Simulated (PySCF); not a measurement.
# CuH₃O₃: ligand-field states, part 2 of 2

PySCF 2.14.0. Atoms count from 0. The steps go on from the part before.

## Step 5: Ligand-field states: state-averaged CASSCF (pyramidal angle at 105°)

What the job is given:

```
{"job": {"kind": "lf", "basis": {"metal": "x2c-TZVPall", "ligand": "x2c-SVPall"}, "nevpt": true, "reuse": true}, "charge": 0, "metal": "Cu", "open_shell": "d8"}
Cu     0.000000     0.000000     0.000000
O      1.632415     0.000000    -0.437404
H      2.154015     0.800000    -0.577166
O     -0.816207     1.413713    -0.437404
H     -1.769828     1.465431    -0.577166
O     -0.816207    -1.413713    -0.437404
H     -0.384187    -2.265431    -0.577166
```

Level: state-averaged CASSCF of the metal d shell, SC-NEVPT2 on the averaged canonical orbitals, state-interaction spin-orbit coupling.

What it wrote:

```text
basis functions 105, electrons 56, active (8e, 5o)
start from the orbitals of the previous structure
stage 1: DIIS on the effective Fock matrix, level shift 0.30
cycle   1  E = -1878.5351914958  dE = -1.879e+03  max|g| = 9.441e-01
cycle   2  E = -1879.1709604821  dE = -6.358e-01  max|g| = 2.797e-01
cycle   3  E = -1879.1974897698  dE = -2.653e-02  max|g| = 8.058e-02
cycle   4  E = -1879.2469950675  dE = -4.951e-02  max|g| = 6.429e-02
cycle   5  E = -1879.2293742423  dE =  1.762e-02  max|g| = 8.155e-02
cycle   6  E = -1879.2238258888  dE =  5.548e-03  max|g| = 6.864e-02
cycle   7  E = -1879.2325160197  dE = -8.690e-03  max|g| = 4.866e-02
cycle   8  E = -1879.2512872821  dE = -1.877e-02  max|g| = 7.293e-02
cycle   9  E = -1879.2514522504  dE = -1.650e-04  max|g| = 8.652e-02
cycle  10  E = -1879.2600572289  dE = -8.605e-03  max|g| = 8.305e-02
cycle  11  E = -1879.2598218857  dE =  2.353e-04  max|g| = 5.258e-02
cycle  12  E = -1879.2452575900  dE =  1.456e-02  max|g| = 4.640e-02
cycle  13  E = -1879.1124635452  dE =  1.328e-01  max|g| = 2.570e-01
cycle  14  E = -1878.8037091824  dE =  3.088e-01  max|g| = 5.943e-01
cycle  15  E = -1878.5597941887  dE =  2.439e-01  max|g| = 8.290e-01
stage 2: quasi-Newton rotations from the point of smallest gradient
cycle  17  E = -1879.2513341636  dE = -6.077e-03  max|g| = 1.456e-01
cycle  18  E = -1879.2641235722  dE = -1.279e-02  max|g| = 4.240e-02
cycle  19  E = -1879.2665894772  dE = -2.466e-03  max|g| = 3.462e-03
cycle  20  E = -1879.2667756658  dE = -1.862e-04  max|g| = 2.027e-03
cycle  21  E = -1879.2668162913  dE = -4.063e-05  max|g| = 6.970e-04
cycle  22  E = -1879.2668180727  dE = -1.781e-06  max|g| = 2.541e-04
cycle  23  E = -1879.2668183789  dE = -3.062e-07  max|g| = 1.180e-04
cycle  24  E = -1879.2668184066  dE = -2.777e-08  max|g| = 2.584e-05
cycle  25  E = -1879.2668184092  dE = -2.501e-09  max|g| = 9.050e-06
converged average energy = -1879.2668184092

 mult deg   label        CASSCF/cm-1   NEVPT2/cm-1
   3   1   3A                  0.0           0.0
   3   1   3A               6471.9        8851.7
   1   2   1E              14529.8       11895.9
   3   2   3E               7510.4       13708.3
   1   1   1A              17172.6       17066.8
   3   1   3A              12121.3       17352.4
   3   2   3E              10333.4       17663.5
   3   1   3A              20316.8       22073.2
   1   2   1E              22685.8       24564.4
   1   1   1A              26933.7       25554.4
   1   1   1A              26266.4       26916.0
   1   2   1E              25530.0       30839.8
   1   2   1E              35318.4       38170.9
   3   2   3E              32028.9       38277.1
   1   2   1E              40581.3       48216.0
   1   1   1A              42121.7       50174.0
   1   1   1A              67482.0       64038.8

spin-orbit levels / cm-1
      0.00  x2  3A 0.99
     22.63  x1  3A 0.99
   8851.33  x2  3A 0.95
   8895.96  x1  3A 0.99
  11827.10  x2  1E 0.89 3E 0.07
  13652.67  x2  3E 0.90 3E 0.07 1E 0.03
  13682.57  x1  3E 0.96
  13762.59  x1  3E 0.97
  13795.63  x1  3E 0.92 1E 0.04 3E 0.03
  13795.64  x1  3E 0.92 1E 0.04 3E 0.03
  16390.12  x1  3A 0.57 1A 0.31 3E 0.11
  16782.78  x1  3E 0.56 1A 0.41
  17144.11  x2  3A 0.66 3E 0.31
  17538.95  x1  3E 0.98
  18255.92  x2  3E 0.81 3A 0.17
  18401.11  x2  3E 0.77 3A 0.15 3E 0.05
  19009.68  x1  3A 0.40 3E 0.32 1A 0.26
  22124.88  x2  3A 0.96 1E 0.03
  22237.02  x1  3A 0.98
  24875.56  x1  1E 0.95 3A 0.03
  24875.57  x1  1E 0.95 3A 0.03
  25747.07  x1  1A 0.99
  27088.99  x1  1A 1.00
  30924.58  x1  1E 0.98
  30924.60  x1  1E 0.98
  37785.13  x2  3E 0.57 1E 0.42
  38413.35  x1  3E 0.97 1E 0.03
  38413.39  x1  3E 0.97 1E 0.03
  38694.05  x1  3E 0.99
  38743.17  x2  1E 0.55 3E 0.45
```

Wall time 2.9 s (1 thread of Arm Neoverse V1, shared host); peak memory 0.27 GiB.

Warnings kept with the result: strongly covalent, metal-shell active space is small for this complex.

In short:

```
             quantity     value
spin-orbit constant ζ  761 cm⁻¹
```

Powder susceptibility:

```
T (K)  χT (cm³ K/mol)  μ(eff)
    2           0.726    2.41
   20           1.105    2.97
  100           1.197    3.09
  300           1.218    3.12
```

## Step 6: Ligand-field states: state-averaged CASSCF (pyramidal angle at 110°)

What the job is given:

```
{"job": {"kind": "lf", "basis": {"metal": "x2c-TZVPall", "ligand": "x2c-SVPall"}, "nevpt": true, "reuse": true}, "charge": 0, "metal": "Cu", "open_shell": "d8"}
Cu     0.000000     0.000000     0.000000
O      1.588081     0.000000    -0.578014
H      2.095515     0.800000    -0.762705
O     -0.794040     1.375318    -0.578014
H     -1.740578     1.414769    -0.762705
O     -0.794040    -1.375318    -0.578014
H     -0.354937    -2.214769    -0.762705
```

With the program's defaults for keys left out, this is: state-averaged CASSCF of the metal d shell, SC-NEVPT2 on the averaged canonical orbitals, state-interaction spin-orbit coupling.

What it wrote:

```text
basis functions 105, electrons 56, active (8e, 5o)
start from the orbitals of the previous structure
stage 1: DIIS on the effective Fock matrix, level shift 0.30
cycle   1  E = -1878.4813096354  dE = -1.878e+03  max|g| = 9.117e-01
cycle   2  E = -1879.1486124415  dE = -6.673e-01  max|g| = 2.536e-01
cycle   3  E = -1879.1768767025  dE = -2.826e-02  max|g| = 8.785e-02
cycle   4  E = -1879.2308066086  dE = -5.393e-02  max|g| = 9.756e-02
cycle   5  E = -1879.2052931177  dE =  2.551e-02  max|g| = 6.944e-02
cycle   6  E = -1879.2017339159  dE =  3.559e-03  max|g| = 6.525e-02
cycle   7  E = -1879.2142520957  dE = -1.252e-02  max|g| = 4.875e-02
cycle   8  E = -1879.2373945955  dE = -2.314e-02  max|g| = 8.052e-02
cycle   9  E = -1879.2376040123  dE = -2.094e-04  max|g| = 9.080e-02
cycle  10  E = -1879.2410789200  dE = -3.475e-03  max|g| = 6.666e-02
cycle  11  E = -1879.2433737530  dE = -2.295e-03  max|g| = 4.032e-02
cycle  12  E = -1879.2329255019  dE =  1.045e-02  max|g| = 3.415e-02
cycle  13  E = -1879.1705340124  dE =  6.239e-02  max|g| = 1.286e-01
cycle  14  E = -1879.0089948458  dE =  1.615e-01  max|g| = 3.622e-01
cycle  15  E = -1878.8316845478  dE =  1.773e-01  max|g| = 5.609e-01
stage 2: quasi-Newton rotations from the point of smallest gradient
cycle  17  E = -1879.2454645626  dE = -1.254e-02  max|g| = 6.767e-02
cycle  19  E = -1879.2485942584  dE = -3.130e-03  max|g| = 2.624e-02
cycle  20  E = -1879.2499589732  dE = -1.365e-03  max|g| = 3.978e-03
cycle  21  E = -1879.2501020172  dE = -1.430e-04  max|g| = 1.627e-03
cycle  22  E = -1879.2501280796  dE = -2.606e-05  max|g| = 8.259e-04
cycle  23  E = -1879.2501304722  dE = -2.393e-06  max|g| = 2.700e-04
cycle  24  E = -1879.2501308280  dE = -3.559e-07  max|g| = 1.023e-04
cycle  25  E = -1879.2501308540  dE = -2.604e-08  max|g| = 5.383e-05
cycle  26  E = -1879.2501308584  dE = -4.370e-09  max|g| = 1.199e-05
cycle  27  E = -1879.2501308588  dE = -4.136e-10  max|g| = 3.691e-06
converged average energy = -1879.2501308588

 mult deg   label        CASSCF/cm-1   NEVPT2/cm-1
   3   1   3A                  0.0           0.0
   3   1   3A               7987.5       11186.4
   1   2   1E              14901.0       12039.2
   3   2   3E               8602.7       14886.9
   1   1   1A              19175.6       19673.1
   3   2   3E              12446.7       20141.8
   3   1   3A              21110.5       23058.7
   3   1   3A              15858.3       23279.9
   1   1   1A              27742.7       27140.4
   1   2   1E              24325.8       27573.9
   1   1   1A              27346.2       27786.8
   1   2   1E              27407.0       31895.7
   3   2   3E              32548.9       38760.5
   1   2   1E              36461.4       40512.4
   1   2   1E              41459.6       49222.1
   1   1   1A              42534.2       50797.3
   1   1   1A              68247.3       64770.5

spin-orbit levels / cm-1
      0.00  x2  3A 0.99
     15.84  x1  3A 0.99
  11002.07  x2  3A 0.77 1E 0.20
  11205.79  x1  3A 0.98
  12164.43  x2  1E 0.75 3A 0.21
  14821.19  x2  3E 0.95 3E 0.04
  14938.35  x1  3E 0.98
  14972.20  x2  3E 0.95
  15010.71  x1  3E 0.98
  19247.60  x1  1A 0.53 3E 0.45
  19926.74  x1  3E 0.96
  19950.60  x1  3E 0.49 1A 0.38 3A 0.11
  20256.15  x2  3E 0.94 3A 0.03
  20781.03  x2  3E 0.96
  23162.87  x2  3A 0.99
  23231.46  x1  3A 0.96
  23476.61  x2  3A 0.94 3E 0.03
  23785.31  x1  3A 0.85 3E 0.06 1A 0.05
  27321.80  x1  1A 0.99
  27747.32  x2  1E 0.97
  27971.88  x1  1A 0.99
  32014.92  x2  1E 0.98
  38557.89  x2  3E 0.95 1E 0.04
  38900.11  x1  3E 0.99
  38900.12  x1  3E 0.99
  39151.77  x1  3E 0.99
  39212.42  x1  3E 1.00
  40752.25  x2  1E 0.95 3E 0.04
  49363.32  x2  1E 1.00
  50928.23  x1  1A 1.00
```

Run time: 3 s. Hardware: 1 thread of Arm Neoverse V1, shared host; peak memory 0.27 GiB.

Warnings kept with the result: strongly covalent, metal-shell active space is small for this complex.

In short:

```
             quantity     value
spin-orbit constant ζ  756 cm⁻¹
```

Powder susceptibility:

```
T (K)  χT (cm³ K/mol)  μ(eff)
    2           0.720    2.40
   20           1.114    2.98
  100           1.169    3.06
  300           1.187    3.08
```

## Step 7: Ligand field across the series

From the NEVPT2 states (cm⁻¹; the spread is that of the fitted one-electron ligand-field levels):

```
step                 setting  ground state    next state  orbital spread  Racah B    ζ  μ(eff), 300 K
   2                as given           3A'  3A'' at 1921           19191     1155  766           3.18
   3   pyramidal angle at 95            3A    3A at 3891           17266     1176  765           3.31
   4  pyramidal angle at 100            3A    3A at 6426           16875     1162  764           3.18
   5  pyramidal angle at 105            3A    3A at 8852           16438     1134  761           3.12
   6  pyramidal angle at 110            3A   3A at 11186           16148     1083  756           3.08
```

## Step 8: What came out

The summary covers parts 1 to 2.

| quantity | value |
| --- | --- |
| spin-orbit constant ζ (step 2, state-averaged CASSCF) | 766 cm⁻¹ |
| ground multiplicity, μ(eff) at 300 K (step 2, 3 donors at 1.69 Å) | 3, 3.18 μB |
| ground multiplicity, μ(eff) at 300 K (step 3, 3 donors at 1.69 Å) | 3, 3.31 μB |
| ground multiplicity, μ(eff) at 300 K (step 4, 3 donors at 1.69 Å) | 3, 3.18 μB |
| ground multiplicity, μ(eff) at 300 K (step 5, 3 donors at 1.69 Å) | 3, 3.12 μB |
| ground multiplicity, μ(eff) at 300 K (step 6, 3 donors at 1.69 Å) | 3, 3.08 μB |

What this shows: In step 2, χT goes from 0.02 at 2 K to 1.27 cm³ K/mol at 300 K, as higher levels fill or mix in. The spread of the ligand-field levels runs from 16148 cm⁻¹ (pyramidal angle at 110) to 19191 cm⁻¹ (as given); μ(eff) at 300 K: 3.08 to 3.31 μB. The bonding is strongly covalent, and an active space of the metal's shell alone is small for it, so these values are rough.
